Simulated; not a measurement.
# GeH4S: energy of protonation at one site, by script

The task is the energy of protonation at one site, for GeH4S.

Computed with an electronic-structure code through its Python package. Level of theory: MP2/def2-SVP.

## 1. Starting point

Bond lengths: S1–Ge2 2.282 Å, S1–H3 1.415 Å, Ge2–H4 1.472 Å, Ge2–H5 1.567 Å, Ge2–H6 1.566 Å. Angles: S1–Ge2–H4 110.0°, S1–Ge2–H5 108.6°, S1–Ge2–H6 109.9°, H4–Ge2–H5 108.8°, H4–Ge2–H6 110.0°, H5–Ge2–H6 109.4°, Ge2–S1–H3 88.7°.

The script holds or builds the structure itself.

## 2. Script

File geh4s.py:

```python
'''Proton affinity of GeH4S at one site.'''

import dft as az
from ase import Atoms
import numpy as np

BASIS_SET = 'def2-SVP'
METHOD = 'mp2'
CHARGE = 1
FORCE_TOL = 0.01

atoms = Atoms(['S', 'Ge', 'H', 'H', 'H', 'H'], positions=[
    (0.8925, -1.1624, 1.0518),
    (-0.1828, 0.5012, -0.0816),
    (0.5075, -2.0635, 0.031),
    (-1.5966, 0.1426, -0.2829),
    (0.4995, 0.6739, -1.4817),
    (-0.078, 1.8442, 0.7172),
])
mol = az.Crystal.molecule_from_ase(atoms)

calc = mol.calculation().basis(gaussian=BASIS_SET).correlation(METHOD)
symbols = [site.symbol for site in mol.cartesian_sites]
start = np.array([site.position_ang for site in mol.cartesian_sites], dtype=float)
summary = calc.relax(force_tolerance=0.01).run(threads=1).report
end = np.array(summary['positions_ang'])

# put the proton on the side away from the neighbours, slightly off axis
away = sum((end[0] - end[j]) / np.linalg.norm(end[0] - end[j]) for j in [1, 2]) + np.array([0.15, 0.1, -0.2])
proton = end[0] + 1.4 * away / np.linalg.norm(away)
acid = az.Crystal.molecule()
for symbol, place in zip(symbols, end):
    acid = acid.atom(symbol, place.tolist())
acid = acid.atom('H', proton.tolist())
protonated = (
    acid.calculation()
    .basis(gaussian=BASIS_SET)
    .correlation(METHOD)
    .charge(CHARGE)
    .relax(force_tolerance=FORCE_TOL, max_steps=80)
)
after = protonated.run(threads=1).report
xyz = np.array(after['positions_ang'])
reach = np.linalg.norm(xyz[:-1] - xyz[-1], axis=1)
print(f'base {summary["free_energy_ev"]:.5f} eV, protonated {after["free_energy_ev"]:.5f} eV')
print(f'the proton ends {reach.min():.3f} A from {symbols[reach.argmin()]}{reach.argmin()}')
print(f'electronic proton affinity {96.485332 * (summary["free_energy_ev"] - after["free_energy_ev"]):.1f} kJ/mol')
```

## 3. The input behind the calls

The engine receives this input (first run):

```yaml
crystal:
  periodic: [false, false, false]
  atoms:
    - { symbol: S, position_ang: [0.8925, -1.1624, 1.0518] }
    - { symbol: Ge, position_ang: [-0.1828, 0.5012, -0.0816] }
    - { symbol: H, position_ang: [0.5075, -2.0635, 0.031] }
    - { symbol: H, position_ang: [-1.5966, 0.1426, -0.2829] }
    - { symbol: H, position_ang: [0.4995, 0.6739, -1.4817] }
    - { symbol: H, position_ang: [-0.078, 1.8442, 0.7172] }
basis:
  gaussian:
    orbitals: def2-SVP
correlation:
  method: mp2
relax:
  f_tol: 0.01
```

## 4. The run

Command:

```console
$ python geh4s.py
```

Standard output:

```text
base -67354.23757 eV, protonated -67362.63349 eV
the proton ends 1.348 A from S0
electronic proton affinity 810.1 kJ/mol
```

Wall time 41 s (1 thread of Arm Neoverse V1, shared host); peak memory 0.23 GiB.

## 5. What changed from run to run

The engine's inputs for the other runs:

Run 2, against run 1:

```diff
@@ -4,6 +4,7 @@
-    - { symbol: S, position_ang: [0.8925, -1.1624, 1.0518] }
-    - { symbol: Ge, position_ang: [-0.1828, 0.5012, -0.0816] }
-    - { symbol: H, position_ang: [0.5075, -2.0635, 0.031] }
-    - { symbol: H, position_ang: [-1.5966, 0.1426, -0.2829] }
-    - { symbol: H, position_ang: [0.4995, 0.6739, -1.4817] }
-    - { symbol: H, position_ang: [-0.078, 1.8442, 0.7172] }
+    - { symbol: S, position_ang: [0.848004282652301, -1.122989750697289, 1.0168467269532881] }
+    - { symbol: Ge, position_ang: [-0.17693592074975464, 0.496296589982641, -0.11563252712218249] }
+    - { symbol: H, position_ang: [0.5709544896816016, -2.063849116700781, 0.10153231712021658] }
+    - { symbol: H, position_ang: [-1.6561221703546374, 0.17412058603076866, -0.30831667836459464] }
+    - { symbol: H, position_ang: [0.47533391158158206, 0.7056622654731495, -1.4793357174373492] }
+    - { symbol: H, position_ang: [-0.019134592811092754, 1.7467594259115107, 0.7387058788506216] }
+    - { symbol: H, position_ang: [1.7370524904331444, -1.042591150228244, 2.095331473847879] }
@@ -12,0 +14 @@
+total_charge: 1.0
@@ -16,0 +19 @@
+  max_steps: 80
```

## 6. What the script built

Run 2 starts from these 7 atoms:

```xyz
7

S     0.848   -1.123    1.017
Ge   -0.177    0.496   -0.116
H     0.571   -2.064    0.102
H    -1.656    0.174   -0.308
H     0.475    0.706   -1.479
H    -0.019    1.747    0.739
H     1.737   -1.043    2.095
```

## 7. The runs side by side

The 2 runs, in the order started:

| run | system | energy (eV) | SCF cycles in all | CPU time (s) |
| --- | --- | --- | --- | --- |
| 1 | GeH4S | -67354.2376 | 65 | 11 |
| 2 | GeH5S, charge +1 | -67362.6335 | 151 | 30 |

Totals carry meaning only in balanced differences at one level of theory.

## 8. The relaxation of run 1, step by step

The steps of the relaxation:

```csv
step,energy from step 1 (eV),largest force component (eV/Å)
1,0.0000,1.6618
2,-0.1514,0.5081
3,-0.1641,0.0746
4,-0.1648,0.0125
5,-0.1648,0.0027
```

Step 1 is the start.

Before: Bond lengths: S1–Ge2 2.282 Å, S1–H3 1.415 Å, Ge2–H4 1.472 Å, Ge2–H5 1.567 Å, Ge2–H6 1.566 Å. Angles: S1–Ge2–H4 110.0°, S1–Ge2–H5 108.6°, S1–Ge2–H6 109.9°, H4–Ge2–H5 108.8°, H4–Ge2–H6 110.0°, H5–Ge2–H6 109.4°, Ge2–S1–H3 88.7°.

After: Bond lengths: S1–Ge2 2.226 Å, S1–H3 1.342 Å, Ge2–H4 1.526 Å, Ge2–H5 1.526 Å, Ge2–H6 1.523 Å. Angles: S1–Ge2–H4 110.9°, S1–Ge2–H5 111.0°, S1–Ge2–H6 105.3°, H4–Ge2–H5 109.3°, H4–Ge2–H6 110.2°, H5–Ge2–H6 110.1°, Ge2–S1–H3 93.9°.

## 9. How the relaxation of run 2 went

Relaxation path:

| step | energy from step 1 (eV) | largest force component (eV/Å) |
| --- | --- | --- |
| 1 | 0.0000 | 2.9001 |
| 2 | -0.8731 | 1.3024 |
| 3 | -1.3134 | 1.2974 |
| 4 | -1.4961 | 2.2568 |
| 5 | -1.6762 | 0.3508 |
| 6 | -1.6878 | 0.1849 |
| 7 | -1.6917 | 0.1586 |
| 8 | -1.6871 | 0.2113 |
| 9 | -1.6986 | 0.0254 |
| 10 | -1.6993 | 0.0061 |
| 11 | -1.6995 | 0.0609 |
| 12 | -1.6996 | 0.0282 |
| 13 | -1.6996 | 0.0054 |

Step 1 is the start. Step 8 was tried and not accepted.

Before: Bond lengths: S1–Ge2 2.226 Å, S1–H3 1.342 Å, Ge2–H4 1.526 Å, Ge2–H5 1.526 Å, Ge2–H6 1.523 Å, S1–H7 1.400 Å. Angles: S1–Ge2–H4 110.9°, S1–Ge2–H5 111.0°, S1–Ge2–H6 105.3°, H4–Ge2–H5 109.3°, H4–Ge2–H6 110.2°, H5–Ge2–H6 110.1°, Ge2–S1–H3 93.9°, Ge2–S1–H7 130.0°, H3–S1–H7 134.2°.

After: Bond lengths: S1–Ge2 2.416 Å, S1–H3 1.348 Å, Ge2–H4 1.510 Å, Ge2–H5 1.511 Å, Ge2–H6 1.510 Å, S1–H7 1.348 Å. Angles: S1–Ge2–H4 98.9°, S1–Ge2–H5 102.6°, S1–Ge2–H6 98.9°, H4–Ge2–H5 116.9°, H4–Ge2–H6 117.1°, H5–Ge2–H6 116.9°, Ge2–S1–H3 98.6°, Ge2–S1–H7 98.5°, H3–S1–H7 94.6°.

## 10. Outcome

| quantity | value |
| --- | --- |
| electronic proton affinity | 810.1 kJ/mol |
| runs compared | 2 |
| moves of the relaxation of run 1 | 4 |
| energy gained in run 1 | 0.165 eV |
| last largest force component of run 1 | 0.0027 eV/Å |
| moves of the relaxation of run 2 | 11 |
| energy gained in run 2 | 1.700 eV |
| last largest force component of run 2 | 0.0054 eV/Å |

**Reading.** Run 1: After 4 moves the largest shift is 0.116 Å, of atom 6 (H). Run 2: The relaxation took 11 moves; the largest shift is 0.788 Å, of atom 7 (H). The proton is put on one chosen atom, which needn't be the most basic site, so the molecule's proton affinity can be higher; the ends are stationary points, not checked by frequencies, and zero-point and thermal terms count only where printed.
